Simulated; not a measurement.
## H₅NSn, SMILES [NH2][SnH3]: the energy of protonation at one site, step by step

With the DFT code, driven from Python.

Notebook, run cell by cell (the value of a cell's last expression is shown):

**Cell 1**
```python
import dft
import numpy as np
```

**Cell 2**
```python
mol = (
    dft.Crystal.molecule()
    .atom('N', [-0.5203, -1.2738, 0.1235])
    .atom('Sn', [0.07, 0.7096, -0.1412])
    .atom('H', [0.0241, -1.8277, -0.4843])
    .atom('H', [-0.3087, -1.4682, 1.1049])
    .atom('H', [-0.1205, 1.1707, -1.8342])
    .atom('H', [-0.8731, 1.7918, 0.8771])
    .atom('H', [1.7898, 0.8296, 0.3085])
)
```

**Cell 3**
```python
calc = mol.calculation()
calc = calc.basis(gaussian='def2-SVP')
calc = calc.correlation('MP2')
symbols = [site.symbol for site in mol.cartesian_sites]
start = np.array([site.position_ang for site in mol.cartesian_sites], dtype=float)
rep = calc.relax(force_tolerance=0.01).run().report
end = np.array(rep['positions_ang'])
```

**Cell 4**
```python
away = sum((end[0] - end[j]) / np.linalg.norm(end[0] - end[j]) for j in [1, 2, 3]) + np.array([0.15, 0.1, -0.2])
proton = end[0] + 1.0 * away / np.linalg.norm(away)
acid = dft.Crystal.molecule()
for symbol, place in zip(symbols, end):
    acid = acid.atom(symbol, place.tolist())
acid = acid.atom('H', proton.tolist())
protonated = (
    acid.calculation()
    .basis(gaussian='def2-SVP')
    .correlation('MP2')
    .charge(1)
    .relax(force_tolerance=0.01, max_steps=80)
)
after = protonated.run().report
xyz = np.array(after['positions_ang'])
reach = np.linalg.norm(xyz[:-1] - xyz[-1], axis=1)
print(f'base {rep["free_energy_ev"]:.5f} eV, protonated {after["free_energy_ev"]:.5f} eV')
print(f'the proton ends {reach.min():.3f} A from {symbols[reach.argmin()]}{reach.argmin()}')
print(f'electronic proton affinity {(rep["free_energy_ev"] - after["free_energy_ev"]):.3f} eV')
```
Output:
```text
base -7372.37925 eV, protonated -7382.77525 eV
the proton ends 1.027 A from N0
electronic proton affinity 10.396 eV
```

What to keep in mind:
- Total energies depend on the basis set; only differences at equal settings carry meaning.
- The proton is put on one chosen atom, which needn't be the most basic site, so the molecule's proton affinity can be higher; the ends are stationary points, not checked by frequencies, and zero-point and thermal terms count only where printed.
- def2 sets replace the cores of elements past krypton by effective core potentials.
- Hardware and time: 20 s on 1 thread of Intel(R) Xeon(R) 6975P-C (Granite Rapids), with other jobs on the host, peak memory 0.23 GiB.

(Lines on the test bed's own set-up are left out of the output.)
